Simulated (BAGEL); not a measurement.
# B3LYP/6-31G(d) (density fitting with qzvpp-jkfit, spherical functions) run of CH4AlClF− (SMILES [F][AlH2-][CH2]Cl)

Aim: the energy change on altering one bond length of CH4AlClF− at B3LYP/6-31G* (density fitting with qzvpp-jkfit, spherical functions), from 2 runs. 

The results are computed with BAGEL 1.2.2.

1 further run of the same task is left out (it didn't finish).

## Step 1: The system as given

The species is CH4AlClF− (8 atoms), meant as a singlet with charge -1. As SMILES, `[F][AlH2-][CH2]Cl`. Geometry: a GFN2-xTB relaxation, a rough one for these elements and not checked as a minimum. This is one conformer, not always the lowest.

Bond lengths: F1–Al2 1.692 Å, Al2–C3 2.071 Å, C3–Cl4 1.796 Å, Al2–H5 1.588 Å, Al2–H6 1.588 Å, C3–H7 1.098 Å, C3–H8 1.097 Å. Some angles: F1–Al2–C3 109.0°, Al2–C3–Cl4 89.7°, F1–Al2–H5 109.7°, F1–Al2–H6 109.9°, C3–Al2–H5 107.1°, C3–Al2–H6 106.7°, Al2–C3–H7 123.0°, Al2–C3–H8 123.5°, Cl4–C3–H7 104.3°, Cl4–C3–H8 104.4°.

## Step 2: The energy at B3LYP/6-31G(d) (density fitting with qzvpp-jkfit, spherical functions)

Contents of calc.json:

```json
{ "bagel": [

{
  "title": "molecule",
  "basis": "6-31gs.json",
  "df_basis": "qzvpp-jkfit",
  "angstrom": true,
  "geometry": [
    { "atom": "F", "xyz": [   -1.976710,    1.180010,    0.359690 ] },
    { "atom": "Al", "xyz": [   -0.374850,    0.929730,   -0.124560 ] },
    { "atom": "C", "xyz": [    0.138480,   -1.043290,    0.241570 ] },
    { "atom": "Cl", "xyz": [    1.769130,   -0.735300,   -0.444090 ] },
    { "atom": "H", "xyz": [   -0.247280,    1.162630,   -1.690420 ] },
    { "atom": "H", "xyz": [    0.601360,    1.826090,    0.751000 ] },
    { "atom": "H", "xyz": [    0.337060,   -1.431750,    1.249570 ] },
    { "atom": "H", "xyz": [   -0.247190,   -1.888130,   -0.342760 ] }
  ]
},
{
  "title": "ks",
  "xc_func": "b3lyp",
  "charge": -1
},
{
  "title": "print",
  "file": "orbitals.molden",
  "orbitals": true
}

]}
```

The basis set 6-31G* is read from a file made from the Basis Set Exchange's data (not shown).

Run with:

```console
$ BAGEL_NUM_THREADS=1 BAGEL calc.json > calc.out
```

What it wrote:

```text
* using 1 threads per process

  ===============================================================
  ===============================================================

  *** Geometry ***

  { "atom" : "F", "xyz" : [     -3.735441,      2.229896,      0.679716 ] },
  { "atom" : "Al", "xyz" : [     -0.708364,      1.756935,     -0.235384 ] },
  { "atom" : "C", "xyz" : [      0.261689,     -1.971532,      0.456501 ] },
  { "atom" : "Cl", "xyz" : [      3.343171,     -1.389516,     -0.839208 ] },
  { "atom" : "H", "xyz" : [     -0.467291,      2.197052,     -3.194431 ] },
  { "atom" : "H", "xyz" : [      1.136406,      3.450810,      1.419184 ] },
  { "atom" : "H", "xyz" : [      0.636951,     -2.705615,      2.361345 ] },
  { "atom" : "H", "xyz" : [     -0.467121,     -3.568049,     -0.647723 ] },

  Number of auxiliary basis functions:      480

  Since a DF basis is specified, we compute 2- and 3-index integrals:
    o Being stored without compression. Storage requirement is 0.020 GB

  Number of basis functions:       72
  Number of electrons      :       49

    * METHOD: MOLECULE                             0.19

  *** Kohn-Sham DFT ***

    * Removing 14653 points whose weight is below 1.00e-10
    * Grid points: 104595

  === Nuclear Repulsion ===
   199.9627353612

       - DIIS with orbital gradients will be used.

  === KS iteration (b3lyp / 6-31gs.json) ===
      0       -803.66674154          0.16372617           0.28
      1       -812.98025933          0.15259452           0.26
      2       -781.75748198          0.14957267           0.25
      3       -826.12300083          0.11638746           0.24
      4       -842.84015893          0.02398043           0.24
      5       -843.04100450          0.01070460           0.24
      6       -843.07913909          0.00420942           0.25
      7       -843.08593776          0.00100110           0.26
      8       -843.08668654          0.00045579           0.26
      9       -843.08680623          0.00020247           0.26
     10       -843.08682216          0.00002592           0.26
     11       -843.08682263          0.00000661           0.25
     12       -843.08682265          0.00000253           0.25
     13       -843.08682265          0.00000128           0.25
     14       -843.08682265          0.00000027           0.24
     15       -843.08682265          0.00000012           0.24
     16       -843.08682265          0.00000003           0.25
     17       -843.08682265          0.00000001           0.26
    * SCF iteration converged.

    * Permanent dipole moment:
           (   -0.498689,     1.397174,    -0.207158) a.u.

    * METHOD: KS                                   4.93

    * METHOD: PRINT                                0.01

  ===============================================================
```

It took 5.4 s on 1 thread of Arm Neoverse V2, shared host; peak memory 0.39 GiB.

## Step 3: The distorted shape, same level

Contents of input.json:

```json
{ "bagel" : [

{
  "title" : "molecule",
  "basis" : "6-31gs.json",
  "df_basis" : "qzvpp-jkfit",
  "angstrom" : "true",
  "geometry" : [
    { "atom" : "F", "xyz" : [   -2.465889,    1.087616,    0.565381 ] },
    { "atom" : "Al", "xyz" : [   -0.864029,    0.837336,    0.081131 ] },
    { "atom" : "C", "xyz" : [   -0.350699,   -1.135684,    0.447261 ] },
    { "atom" : "Cl", "xyz" : [    1.769130,   -0.735300,   -0.444090 ] },
    { "atom" : "H", "xyz" : [   -0.736459,    1.070236,   -1.484729 ] },
    { "atom" : "H", "xyz" : [    0.112181,    1.733696,    0.956691 ] },
    { "atom" : "H", "xyz" : [   -0.152119,   -1.524144,    1.455261 ] },
    { "atom" : "H", "xyz" : [   -0.736369,   -1.980524,   -0.137069 ] }
  ]
},
{
  "title" : "ks",
  "xc_func" : "b3lyp",
  "charge" : -1
},
{
  "title" : "print",
  "file" : "orbitals.molden",
  "orbitals" : "true"
}

]}
```

The basis set 6-31G* is read from a file made from the Basis Set Exchange's data (not shown).

Run with:

```console
$ BAGEL_NUM_THREADS=1 BAGEL input.json > input.out
```

What it wrote:

```text
* using 1 threads per process

  ===============================================================
  ===============================================================

  *** Geometry ***

  { "atom" : "F", "xyz" : [     -4.659855,      2.055296,      1.068415 ] },
  { "atom" : "Al", "xyz" : [     -1.632778,      1.582336,      0.153315 ] },
  { "atom" : "C", "xyz" : [     -0.662725,     -2.146132,      0.845201 ] },
  { "atom" : "Cl", "xyz" : [      3.343171,     -1.389516,     -0.839208 ] },
  { "atom" : "H", "xyz" : [     -1.391706,      2.022453,     -2.805731 ] },
  { "atom" : "H", "xyz" : [      0.211991,      3.276211,      1.807884 ] },
  { "atom" : "H", "xyz" : [     -0.287463,     -2.880215,      2.750045 ] },
  { "atom" : "H", "xyz" : [     -1.391536,     -3.742648,     -0.259023 ] },

  Number of auxiliary basis functions:      480

  Since a DF basis is specified, we compute 2- and 3-index integrals:
    o Being stored without compression. Storage requirement is 0.020 GB

  Number of basis functions:       72
  Number of electrons      :       49

    * METHOD: MOLECULE                             0.19

  *** Kohn-Sham DFT ***

    * Removing 13895 points whose weight is below 1.00e-10
    * Grid points: 105353

  === Nuclear Repulsion ===
   184.3209221100

       - DIIS with orbital gradients will be used.

  === KS iteration (b3lyp / 6-31gs.json) ===
      0       -800.02163263          0.10736458           0.28
      1       -802.53268842          0.16781400           0.26
      2       -790.64473803          0.09801869           0.26
      3       -825.72441755          0.08067572           0.26
      4       -828.38096281          0.11664883           0.26
      5       -835.94344232          0.05277708           0.26
      6       -842.60741079          0.02655568           0.27
      7       -835.65072964          0.05600450           0.26
      8       -842.71741481          0.01847225           0.26
      9       -843.05954978          0.00450046           0.26
     10       -843.06347457          0.00256421           0.26
     11       -843.06866487          0.00120175           0.26
     12       -843.06889584          0.00087652           0.26
     13       -843.06942876          0.00009795           0.26
     14       -843.06943338          0.00001639           0.26
     15       -843.06943349          0.00000395           0.26
     16       -843.06943349          0.00000079           0.26
     17       -843.06943349          0.00000021           0.26
     18       -843.06943349          0.00000019           0.26
     19       -843.06943349          0.00000003           0.26
     20       -843.06943349          0.00000001           0.26
     21       -843.06943349          0.00000001           0.26
     22       -843.06943349          0.00000000           0.26
    * SCF iteration converged.

    * Permanent dipole moment:
           (    0.113713,     1.404995,    -0.433900) a.u.

    * METHOD: KS                                   6.49

    * METHOD: PRINT                                0.01

  ===============================================================
```

Run time: 6.9 s. Hardware: 1 thread of Arm Neoverse V2, shared host; peak memory 0.39 GiB.

## Step 4: Summary of results

Level: B3LYP/6-31G* (density fitting with qzvpp-jkfit, spherical functions).

| quantity | value |
| --- | --- |
| first shape: total energy | -843.08682 Eh |
| first shape: HOMO energy | -1.87 eV |
| first shape: LUMO energy | 5.37 eV |
| first shape: HOMO–LUMO gap (to an unbound level, set by the basis) | 7.24 eV |
| distorted shape: total energy | -843.06943 Eh |
| distorted shape: HOMO energy | -2.11 eV |
| distorted shape: LUMO energy | 2.11 eV |
| distorted shape: HOMO–LUMO gap (to an unbound level, set by the basis) | 4.22 eV |
| energy change with the C3–Cl4 bond stretched from 1.796 to 2.334 Å | 0.473 eV |

With the C3–Cl4 bond stretched from 1.796 to 2.334 Å the energy rises by 0.47 eV (45.7 kJ/mol). The first shape isn't relaxed at this level, so the change isn't measured from a minimum.
